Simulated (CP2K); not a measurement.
# Two attempts at GeHSCl2F (SMILES [F][Ge]([SH])([Cl])[Cl])

Wanted: energy and gradient of GeHSCl2F, PM3.

The calculation is run with CP2K 2026.2.

2 further runs of the same task are left out: 2 set aside as unsound or not needed.

### Step 1. The structure to begin with

GeHSCl2F has 6 atoms, charge 0, and is taken as a singlet. As SMILES, `[F][Ge]([SH])([Cl])[Cl]`. Geometry: relaxed at PBE0-D4/def2-TZVP. This is one conformer, not always the lowest.

Bond lengths: F1–Ge2 1.720 Å, Ge2–S3 2.181 Å, Ge2–Cl4 2.115 Å, Ge2–Cl5 2.121 Å, S3–H6 1.346 Å. Angles: F1–Ge2–S3 111.1°, F1–Ge2–Cl4 107.1°, F1–Ge2–Cl5 104.8°, S3–Ge2–Cl4 109.1°, S3–Ge2–Cl5 113.6°, Cl4–Ge2–Cl5 110.9°, Ge2–S3–H6 92.1°.

### Step 2. Try one

File calc.inp:

```
&GLOBAL
    PROJECT_NAME calc
    RUN_TYPE ENERGY_FORCE
    PRINT_LEVEL MEDIUM
&END GLOBAL
&FORCE_EVAL
    METHOD QUICKSTEP
    &DFT
        CHARGE 0
        MULTIPLICITY 1
        &QS
            METHOD PM3
            EPS_DEFAULT 1.0E-10
            &SE
                &COULOMB
                    CUTOFF [angstrom] 50
                    RC_RANGE [angstrom] 0
                &END COULOMB
                &EXCHANGE
                    CUTOFF [angstrom] 50
                    RC_RANGE [angstrom] 0
                &END EXCHANGE
            &END SE
        &END QS
        &POISSON
            PERIODIC NONE
            POISSON_SOLVER ANALYTIC
        &END POISSON
        &SCF
            SCF_GUESS ATOMIC
            EPS_SCF 1.0E-07
            MAX_SCF 56
            ADDED_MOS 2
            &DIAGONALIZATION
                ALGORITHM STANDARD
            &END DIAGONALIZATION
            &MIXING
                METHOD DIRECT_P_MIXING
                ALPHA 0.4
            &END MIXING
        &END SCF
        &PRINT
            &MOMENTS
                PERIODIC F
                REFERENCE COM
                MAX_MOMENT 1
            &END MOMENTS
            &MO ON
                ENERGIES T
                OCCUPATION_NUMBERS T
                NDIGITS 6
                &EACH
                    QS_SCF 0
                &END EACH
                ADD_LAST NUMERIC
            &END MO
            &HIRSHFELD OFF
            &END HIRSHFELD
        &END PRINT
    &END DFT
    &SUBSYS
        &CELL
            ABC [angstrom] 17.8 17.4 18.3
            PERIODIC NONE
        &END CELL
        &COORD
            F      1.940560    -2.658845    -1.306179
            Ge    -0.279868    -0.369630    -0.680112
            S     -0.461849     0.453534     3.353886
            Cl    -3.810633    -1.800909    -1.885380
            Cl     0.829401     2.769016    -2.911123
            H      1.861947     1.485892     3.341981
        &END COORD
        &TOPOLOGY
            &CENTER_COORDINATES
            &END CENTER_COORDINATES
        &END TOPOLOGY
    &END SUBSYS
    &PRINT
        &FORCES ON
        &END FORCES
    &END PRINT
&END FORCE_EVAL
```

Started as:

```console
$ OMP_NUM_THREADS=1 cp2k.psmp -i calc.inp > calc.out 2>&1
```

The program printed:

```text
CP2K| version string:                                       CP2K version 2026.2
 CP2K| Input file name                                                  calc.inp

 GLOBAL| Basis set file name                                           BASIS_SET
 GLOBAL| Potential file name                                           POTENTIAL
 GLOBAL| Coordinate file name                                      __STD_INPUT__
 GLOBAL| Method name                                                        CP2K
 GLOBAL| Project name                                                       calc
 GLOBAL| Run type                                                   ENERGY_FORCE
 GLOBAL| FFT library                                                       FFTW3
 GLOBAL| Diagonalization library                                       ScaLAPACK
 GLOBAL| Global print level                                               MEDIUM
 GLOBAL| Total number of message passing processes                             1
 GLOBAL| Number of threads for this process                                    1
 GLOBAL| CPU model name                                                  UNKNOWN

[... 169 lines left out ...]
  Step     Update method      Time    Convergence         Total energy    Change
[... 47 lines left out ...]
  Leaving inner SCF loop after reaching    56 steps.

  Core-core repulsion energy [eV]:                           1066.82654838618350
  Core Hamiltonian energy [eV]:                             -2183.56477436359273
  Two-electron integral energy [eV]:                         -455.81306108258138
  Electronic energy [eV]:                                   -2411.47130490488325

  Total energy [eV]:                                        -1344.64475651869975

  Atomic reference energy [eV]:                              1360.80294422414136
  Heat of formation [kcal/mol]:                               372.61668998048805

 *******************************************************************************
 *   ___                                                                       *
 *  /   \                                                                      *
 * [ABORT]                                                                     *
 *  \___/     SCF run NOT converged. To continue the calculation regardless,   *
 *    |             please set the keyword IGNORE_CONVERGENCE_FAILURE.         *
 *  O/|                                                                        *
 * /| |                                                                        *
 * / \                                                            qs_scf.F:702 *
 *******************************************************************************

 ===== Routine Calling Stack =====

            4 scf_env_do_scf
            3 qs_energies
            2 qs_forces
            1 CP2K

Program received signal SIGABRT: Process abort signal.
```

Wall time 0.24 s (1 thread of Arm Neoverse V2, shared host).

### Step 3. Diagnosis

The run stopped without converging.

The telling line is `\___/     SCF run NOT converged. To continue the calculation regardless,`. The fault: numbers in bohr are read as ångström, which stretches the molecule by 1.89. As the program read them, the closest atoms are 2.54 Å apart, against 1.35 Å in the sound input.

### Step 4. The mended input

File calc.inp:

```
&GLOBAL
  PROJECT_NAME calc
  RUN_TYPE ENERGY_FORCE
  PRINT_LEVEL MEDIUM
&END GLOBAL

&FORCE_EVAL
  METHOD QS
  &DFT
    &QS
      METHOD PM3
      EPS_DEFAULT 1.0E-10
      &SE
        &COULOMB
          CUTOFF [angstrom] 50
          RC_RANGE [angstrom] 0
        &END COULOMB
        &EXCHANGE
          CUTOFF [angstrom] 50
          RC_RANGE [angstrom] 0
        &END EXCHANGE
      &END SE
    &END QS
    &POISSON
      PERIODIC NONE
      POISSON_SOLVER ANALYTIC
    &END POISSON
    &SCF
      SCF_GUESS ATOMIC
      EPS_SCF 1.0E-07
      MAX_SCF 100
      ADDED_MOS 2
      &DIAGONALIZATION
        ALGORITHM STANDARD
      &END DIAGONALIZATION
      &MIXING
        METHOD DIRECT_P_MIXING
        ALPHA 0.4
      &END MIXING
    &END SCF
    &PRINT
      &MOMENTS
        PERIODIC F
        REFERENCE COM
        MAX_MOMENT 1
      &END MOMENTS
      &MO ON
        ENERGIES T
        OCCUPATION_NUMBERS T
        NDIGITS 6
        &EACH
          QS_SCF 0
        &END EACH
        ADD_LAST NUMERIC
      &END MO
      &HIRSHFELD OFF
      &END HIRSHFELD
    &END PRINT
  &END DFT
  &SUBSYS
    &CELL
      ABC 15 14.9 15.3
      PERIODIC NONE
    &END CELL
    &COORD
      F      9.021700     6.013850     6.841650
      Ge     7.846700     7.225250     7.172950
      S      7.750400     7.660850     9.307650
      Cl     5.978300     6.467850     6.535150
      Cl     8.433700     8.886150     5.992350
      H      8.980100     8.207150     9.301350
    &END COORD
  &END SUBSYS
  &PRINT
    &FORCES ON
    &END FORCES
  &END PRINT
&END FORCE_EVAL
```

Started as:

```console
$ OMP_NUM_THREADS=1 cp2k.psmp calc.inp > calc.out
```

The program printed:

```text
CP2K| version string:                                       CP2K version 2026.2
[...]
 GLOBAL| Method name                                                        CP2K
[...]
 GLOBAL| Run type                                                   ENERGY_FORCE
[...]
                             - Atoms:                                          6
[...]
                             - Spherical basis functions:                     21
[...]
 Number of electrons:                                                         32
[...]
     1 P_Mix/Diag. 0.40E+00    0.0     0.85068438       -46.7565457520 -4.68E+01
[...]
    22 DIIS/Diag.  0.13E-06    0.0     0.00000007       -50.2239099475 -1.71E-13
  *** SCF run converged in    22 steps ***
  Core-core repulsion energy [eV]:                           1834.05003733856233
  Core Hamiltonian energy [eV]:                             -2180.51872729100205
  Two-electron integral energy [eV]:                        -2040.38680481341862
  Electronic energy [eV]:                                   -3200.71212969771159
  Total energy [eV]:                                        -1366.66209235914926
  Atomic reference energy [eV]:                              1360.80294422414136
  Heat of formation [kcal/mol]:                              -135.11517652668141
[...]
 SE_DIPOLE| Moment [Debye]         -0.91759899      -0.67414990      -0.84859744
 SE_DIPOLE| Derivative [a.u.]       0.00000000       0.00000000       0.00000000
 ENERGY| Total FORCE_EVAL ( QS ) energy [hartree]            -50.223909947522465
 FORCES| Atomic forces [hartree/bohr]
 FORCES|   Atom     x               y               z               |f|
 FORCES|      1  6.79074081E-05 -2.03328739E-04 -4.60449135E-03   4.60947878E-03
 FORCES|      2  2.66820399E-03 -9.93440264E-03 -6.44153132E-03   1.21369269E-02
 FORCES|      3  6.92390656E-03  9.03702879E-03  1.58439607E-02   1.95099836E-02
 FORCES|      4 -7.07583726E-03 -3.53599259E-03 -4.74288565E-03   9.22310581E-03
 FORCES|      5  2.58264203E-03  5.93604111E-03 -6.15225273E-03   8.93066837E-03
 FORCES|      6 -5.16682272E-03 -1.29934592E-03  6.09720038E-03   8.09692592E-03
 FORCES| Sum    -7.00828284E-16 -2.56739074E-16 -8.32667268E-17
 FORCES| Total atomic force                                       7.51005049E-16
[...]
```

Wall time 0.24 s (1 thread of Arm Neoverse V2, shared host).

### Step 5. Summary of results

Level: PM3.

| quantity | value |
| --- | --- |
| total energy | -50.22391 Eh |
| dipole moment | 1.42 D |
| HOMO energy | -10.40 eV |
| LUMO energy | -2.72 eV |
| HOMO–LUMO gap | 7.68 eV |
| heat of formation at this unrelaxed shape | -135.1 kcal/mol |
| largest force on an atom | 1.003 eV/Å |

What this shows: The largest force is 1.00 eV/Å: the shape isn't a stationary point for this species at this level.
